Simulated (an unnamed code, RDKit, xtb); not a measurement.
# Isomers of C3H7NO3S, a sample narrowed down, part 2 of 2

A sample of isomers of C3H7NO3S is drawn. Aim: find which of them has the lowest free energy at 298.15 K, then its properties. The sample is small against all isomers, and the most stable one of this formula need not be in it.

xtb, the unnamed code and PySCF; isolated molecules. Earlier steps stand in the parts before.

## 7. Are they minima? Harmonic frequencies

The lowest few in one piece go on as finalists. In this search the thermal terms come from GFN2-xTB at its own nearest minimum. The first, c121a:

File start.xyz:

```xyz
15
c121a
C     -1.093364     2.684026    -0.527095
C      0.165378     0.568446     0.868617
C      0.983081     0.094931    -0.332748
N      0.276564    -0.542306    -1.289446
O     -2.202663     0.315083    -0.260192
O     -1.982708     1.790221     1.787319
O      2.180324     0.279010    -0.361147
S     -1.441567     1.293843     0.529519
H     -0.469023     3.404052     0.016359
H     -0.606708     2.328536    -1.444239
H     -2.075166     3.120257    -0.755383
H     -0.088781    -0.278770     1.526345
H      0.755779     1.294808     1.441256
H      0.776323    -0.895692    -2.094844
H     -0.736505    -0.621133    -1.220892
```

The run is started by

```console
$ xtb start.xyz --gfn 2 --ohess tight
```

Log (excerpt; [...] marks lines left out):

```text
* xtb version 6.7.1
[...]
          :  # basis functions                  45          :
[...]
          :  # electrons                        48          :
[...]
          :  Hamiltonian                  GFN2-xTB          :
[...]
          :  net charge                          0          :
          :  unpaired electrons                  0          :
[...]
   *** convergence criteria satisfied after 12 iterations ***
[...]
   *** GEOMETRY OPTIMIZATION CONVERGED AFTER 23 ITERATIONS ***
[...]
   *** convergence criteria satisfied after 3 iterations ***
[...]
         ::                     SUMMARY                     ::
         :::::::::::::::::::::::::::::::::::::::::::::::::::::
         :: total energy             -28.343712537738 Eh    ::
         :: gradient norm              0.000482035172 Eh/a0 ::
         :: HOMO-LUMO gap              4.896463261855 eV    ::
         ::.................................................::
         :: SCC energy               -28.604228910082 Eh    ::
         :: -> isotropic ES            0.098512129978 Eh    ::
         :: -> anisotropic ES         -0.002620872258 Eh    ::
         :: -> anisotropic XC          0.003488273939 Eh    ::
         :: -> dispersion             -0.012083922769 Eh    ::
         :: repulsion energy           0.260516372343 Eh    ::
         :: add. restraining           0.000000000000 Eh    ::
         :: total charge              -0.000000000000 e     ::
         :::::::::::::::::::::::::::::::::::::::::::::::::::::
[...]
        24        2.0000           -0.4210515             -11.4574 (HOMO)
        25                         -0.2411097              -6.5609 (LUMO)
[...]
molecular dipole:
                 x           y           z       tot (Debye)
 q only:        0.330       0.063      -0.558
   full:        0.240       0.084      -0.611       1.682
molecular quadrupole (traceless):
[...]
          | TOTAL ENERGY              -28.343712537739 Eh   |
          | TOTAL ENTHALPY            -28.225347846860 Eh   |
          | TOTAL FREE ENERGY         -28.270182668782 Eh   |
          | GRADIENT NORM               0.000482108360 Eh/α |
[...]
```

## 8. Zero-point energy and free-energy terms

As xtb prints them, at 298.15 K, with its own treatment of low modes:

| label | SMILES | spin | lowest mode (cm⁻¹) | zero-point (kcal/mol) | G − E (kcal/mol) |
| --- | --- | --- | --- | --- | --- |
| c121a | CS(=O)(=O)CC(N)=O | singlet | 41 | 67.8 | 46.1 |
| c094c | CO[S@](=O)CC(N)=O | singlet | 46 | 67.7 | 45.6 |
| c456d | NCC[S@](=O)OC=O | singlet | 45 | 68.3 | 46.2 |

## 9. Last filter: a higher level

Each finalist gets a single point at CCSD(T)/def2-SVP + MP2/def2-TZVPP - MP2/def2-SVP.

c121a, CCSD(T)/def2-SVP:

File input.yaml:

```yaml
basis:
  gaussian:
    orbitals: def2-SVP
crystal:
  periodic: [false, false, false]
  atoms:
    - symbol: C
      position_ang: [-1.093364, 2.684026, -0.527095]
    - symbol: C
      position_ang: [0.165378, 0.568446, 0.868617]
    - symbol: C
      position_ang: [0.983081, 0.094931, -0.332748]
    - symbol: "N"
      position_ang: [0.276564, -0.542306, -1.289446]
    - symbol: O
      position_ang: [-2.202663, 0.315083, -0.260192]
    - symbol: O
      position_ang: [-1.982708, 1.790221, 1.787319]
    - symbol: O
      position_ang: [2.180324, 0.279010, -0.361147]
    - symbol: S
      position_ang: [-1.441567, 1.293843, 0.529519]
    - symbol: H
      position_ang: [-0.469023, 3.404052, 0.016359]
    - symbol: H
      position_ang: [-0.606708, 2.328536, -1.444239]
    - symbol: H
      position_ang: [-2.075166, 3.120257, -0.755383]
    - symbol: H
      position_ang: [-0.088781, -0.278770, 1.526345]
    - symbol: H
      position_ang: [0.755779, 1.294808, 1.441256]
    - symbol: H
      position_ang: [0.776323, -0.895692, -2.094844]
    - symbol: H
      position_ang: [-0.736505, -0.621133, -1.220892]
correlation:
  method: ccsd_t
  frozen_orbitals: {O: 1, C: 1, H: 0, S: 5, "N": 1}
```

The run is started by

```console
$ dft run input.yaml --threads 4 --pin off --max-ram 7830MiB --events-out events.jsonl --progress --plain --runs-dir runs
```

Log (excerpt; [...] marks lines left out):

```text
Warning: RAYON_NUM_THREADS=4 ignored (pool sized by the plan → 4); use --threads N
Functional definition: HF
  name "HF"
[...]
1485 factors; integrals over basis functions are off by at most 1.2e-3 eV
[...]
mean field -21598.87579315 eV, -793.7440451543 hartree, gradient 2.3e-6 eV, S^2 0.000000; 0 other end points of the search recorded, 0 dependent functions left out
12 core orbitals not correlated: weight in the atoms' cores, before any rotation towards them, 1.000 or more for the frozen orbitals, at most 0.000 for the correlated occupied ones
reference -21598.87579315 eV, -793.7440451543 hartree; 24, 24 occupied and 115, 115 virtual orbitals, 1485 factors
second order -34.70427800 eV of doubles, -0.00000000 eV of singles
cycle   1  -34.62929836 eV  change    7.5e-2 eV  update   1.6e-1
[...]
cycle   9  -35.84731337 eV  change   -3.4e-5 eV  update   4.0e-5
perturbative correction -1.19697928 eV, -0.0439881773 hartree
Total energy: -21635.92008580 eV, -795.1053977999 hartree
```

It took 47 s on 4 threads of Arm Neoverse V1, shared host; peak memory 1.5 GiB.

## 10. c121a at MP2/def2-TZVPP

File input.yaml:

```yaml
crystal:
  periodic: [false, false, false]
  atoms:
    - {symbol: C, position_ang: [-1.093364, 2.684026, -0.527095]}
    - {symbol: C, position_ang: [0.165378, 0.568446, 0.868617]}
    - {symbol: C, position_ang: [0.983081, 0.094931, -0.332748]}
    - {symbol: N, position_ang: [0.276564, -0.542306, -1.289446]}
    - {symbol: O, position_ang: [-2.202663, 0.315083, -0.260192]}
    - {symbol: O, position_ang: [-1.982708, 1.790221, 1.787319]}
    - {symbol: O, position_ang: [2.180324, 0.279010, -0.361147]}
    - {symbol: S, position_ang: [-1.441567, 1.293843, 0.529519]}
    - {symbol: H, position_ang: [-0.469023, 3.404052, 0.016359]}
    - {symbol: H, position_ang: [-0.606708, 2.328536, -1.444239]}
    - {symbol: H, position_ang: [-2.075166, 3.120257, -0.755383]}
    - {symbol: H, position_ang: [-0.088781, -0.278770, 1.526345]}
    - {symbol: H, position_ang: [0.755779, 1.294808, 1.441256]}
    - {symbol: H, position_ang: [0.776323, -0.895692, -2.094844]}
    - {symbol: H, position_ang: [-0.736505, -0.621133, -1.220892]}
basis:
  gaussian:
    orbitals: def2-TZVPP
correlation:
  method: mp2
  frozen_orbitals: {O: 1, C: 1, H: 0, S: 5, "N": 1}
```

The run is started by

```console
$ dft run input.yaml --threads 4 --pin off --max-ram 7830MiB --events-out events.jsonl --progress --plain --runs-dir runs
```

Log:

```text
Warning: RAYON_NUM_THREADS=4 ignored (pool sized by the plan → 4); use --threads N
Functional definition: HF
  name "HF"
  exchange = exact_x
  correlation = 0
2172 factors; integrals over basis functions are off by at most 1.3e-3 eV
mean field evaluation 1: about -21607.6010 eV, gradient 6.8e1 eV
mean field evaluation 2: about -21608.1430 eV, gradient 6.9e1 eV
mean field evaluation 4: about -21616.9475 eV, gradient 7.2e0 eV
mean field evaluation 8: about -21617.1247 eV, gradient 7.4e-1 eV
mean field evaluation 16: about -21617.1270 eV, gradient 2.8e-6 eV
mean field -21617.12696208 eV, -794.4147632414 hartree, gradient 2.8e-6 eV, S^2 0.000000; 0 other end points of the search recorded, 0 dependent functions left out
12 core orbitals not correlated: weight in the atoms' cores, before any rotation towards them, 1.000 or more for the frozen orbitals, at most 0.000 for the correlated occupied ones
reference -21617.12696208 eV, -794.4147632414 hartree; 24, 24 occupied and 321, 321 virtual orbitals, 2172 factors
second order -43.71555905 eV of doubles, -0.00000000 eV of singles
Total energy: -21660.84252112 eV, -796.0212804049 hartree
```

It took 11 s on 4 threads of Arm Neoverse V1, shared host; peak memory 1.4 GiB.

## 11. c094c at CCSD(T)/def2-SVP

File input.yaml:

```yaml
basis:
  gaussian:
    orbitals: def2-SVP
crystal:
  periodic: [false, false, false]
  atoms:
    - {symbol: C, position_ang: [0.551319, -2.470170, -0.206150]}
    - {symbol: C, position_ang: [-1.840840, 0.041281, 1.499261]}
    - {symbol: C, position_ang: [-0.731080, 1.042447, 1.833432]}
    - {symbol: N, position_ang: [-0.248030, 1.721916, 0.773066]}
    - {symbol: O, position_ang: [-0.117905, -1.566465, 0.653810]}
    - {symbol: O, position_ang: [-1.275465, -0.073757, -1.095268]}
    - {symbol: O, position_ang: [-0.402107, 1.216999, 2.985594]}
    - {symbol: S, position_ang: [-1.562072, -0.998066, 0.042092]}
    - {symbol: H, position_ang: [-0.047317, -3.380385, -0.385071]}
    - {symbol: H, position_ang: [1.482888, -2.747691, 0.303248]}
    - {symbol: H, position_ang: [0.793440, -1.996144, -1.170870]}
    - {symbol: H, position_ang: [-2.783936, 0.568564, 1.283822]}
    - {symbol: H, position_ang: [-1.983074, -0.625578, 2.359489]}
    - {symbol: H, position_ang: [-0.456374, 1.389854, -0.170761]}
    - {symbol: H, position_ang: [0.534864, 2.341249, 0.939486]}
correlation:
  method: ccsd_t
  frozen_orbitals: {O: 1, C: 1, H: 0, S: 5, "N": 1}
```

The run is started by

```console
$ dft run input.yaml --threads 4 --pin off --max-ram 7830MiB --events-out events.jsonl --progress --plain --runs-dir runs
```

Log (excerpt; [...] marks lines left out):

```text
Warning: RAYON_NUM_THREADS=4 ignored (pool sized by the plan → 4); use --threads N
Functional definition: HF
  name "HF"
[...]
1488 factors; integrals over basis functions are off by at most 1.3e-3 eV
[...]
mean field -21598.98157699 eV, -793.7479326390 hartree, gradient 2.1e-6 eV, S^2 0.000000; 0 other end points of the search recorded, 0 dependent functions left out
12 core orbitals not correlated: weight in the atoms' cores, before any rotation towards them, 1.000 or more for the frozen orbitals, at most 0.000 for the correlated occupied ones
reference -21598.98157699 eV, -793.7479326390 hartree; 24, 24 occupied and 115, 115 virtual orbitals, 1488 factors
second order -34.56448335 eV of doubles, -0.00000000 eV of singles
cycle   1  -34.64868716 eV  change   -8.4e-2 eV  update   1.6e-1
[...]
cycle  11  -35.89792511 eV  change    5.1e-5 eV  update   1.6e-5
perturbative correction -1.19284534 eV, -0.0438362577 hartree
Total energy: -21636.07234745 eV, -795.1109933121 hartree
```

Run time: 50 s. Hardware: 4 threads of Arm Neoverse V1, shared host; peak memory 1.5 GiB.

## 12. Free energies and the winner

Energies in kcal/mol from c121a; G adds the thermal terms to the CCSD(T)/def2-SVP + MP2/def2-TZVPP - MP2/def2-SVP energy. The columns left of the relaxed level are at the tight-binding geometries.

| label | SMILES | spin | GFN2-xTB | HF/STO-3G | r2SCAN-D4/def2-SVP | PBE0-D3(BJ)/def2-SVP | HF/def2-SVP | MP2/def2-SVP | CCSD(T)/def2-SVP + MP2/def2-TZVPP - MP2/def2-SVP | G | share at equilibrium | T1 |
| --- | --- | --- | --- | --- | --- | --- | --- | --- | --- | --- | --- | --- |
| c121a | CS(=O)(=O)CC(N)=O | singlet | 0.0 | 0.0 | 0.0 | 0.0 | 0.0 | 0.0 | 0.0 | 0.0 | 100.0 % | 0.016 |
| c094c | CO[S@](=O)CC(N)=O | singlet | -9.7 | -128.5 | -0.2 | 1.1 | -2.4 | 0.8 | 12.9 | 12.3 | < 0.1 % | 0.017 |
| c456d | NCC[S@](=O)OC=O | singlet | 1.8 | -122.2 | 11.0 | 12.0 | 9.0 | 8.8 | 22.5 | 22.6 | < 0.1 % | 0.017 |

Lowest found: c121a, `CS(=O)(=O)CC(N)=O`, a singlet. Bond lengths: C2–C3 1.528 Å, C3–N4 1.349 Å, C3–O7 1.212 Å, C1–S8 1.781 Å, C2–S8 1.795 Å, O5–S8 1.470 Å, O6–S8 1.456 Å, C1–H9 1.097 Å, C1–H10 1.097 Å, C1–H11 1.098 Å, C2–H12 1.102 Å, C2–H13 1.097 Å, N4–H14 1.012 Å, N4–H15 1.018 Å. Some angles: C2–C3–N4 115.1°, C2–C3–O7 120.0°, N4–C3–O7 124.9°, C3–C2–S8 117.1°, C1–S8–C2 104.6°, C1–S8–O5 107.6°, C1–S8–O6 108.6°, C2–S8–O5 107.2°, C2–S8–O6 107.9°, O5–S8–O6 119.9°.

```xyz
15

C    -1.0934    2.6840   -0.5271
C     0.1654    0.5684    0.8686
C     0.9831    0.0949   -0.3327
N     0.2766   -0.5423   -1.2894
O    -2.2027    0.3151   -0.2602
O    -1.9827    1.7902    1.7873
O     2.1803    0.2790   -0.3611
S    -1.4416    1.2938    0.5295
H    -0.4690    3.4041    0.0164
H    -0.6067    2.3285   -1.4442
H    -2.0752    3.1203   -0.7554
H    -0.0888   -0.2788    1.5263
H     0.7558    1.2948    1.4413
H     0.7763   -0.8957   -2.0948
H    -0.7365   -0.6211   -1.2209
```

## 13. Results

This closing draws on all 2 parts.

```
                                 quantity                                                                     value
                   lowest structure found                                                CS(=O)(=O)CC(N)=O, singlet
                            next finalist                     CO[S@](=O)CC(N)=O, singlet, 12.3 kcal/mol higher in G
share at equilibrium, among the finalists                                                                   100.0 %
                                   funnel  13 starts, 13 minima at GFN2-xTB, 10 screening runs, 3 relaxed, 3 ranked
```

In words: The search ends on `CS(=O)(=O)CC(N)=O`. Among the finalists first place is clear (12.3 kcal/mol); structures outside the list aren't covered. PBE0-D3(BJ)/def2-SVP and MP2/def2-SVP already put its bonding pattern lowest among the structures in one piece; GFN2-xTB, HF/STO-3G, r2SCAN-D4/def2-SVP and HF/def2-SVP favour the singlet CO[S@](=O)CC(N)=O. 5 minima inside the window were never screened. The search is not exhaustive (a finite list of starts, one conformer a finalist), so a lower isomer can't be ruled out. Only 4 drawn patterns were tried, so whole families of isomers are missing, and the result ranks this sample alone.
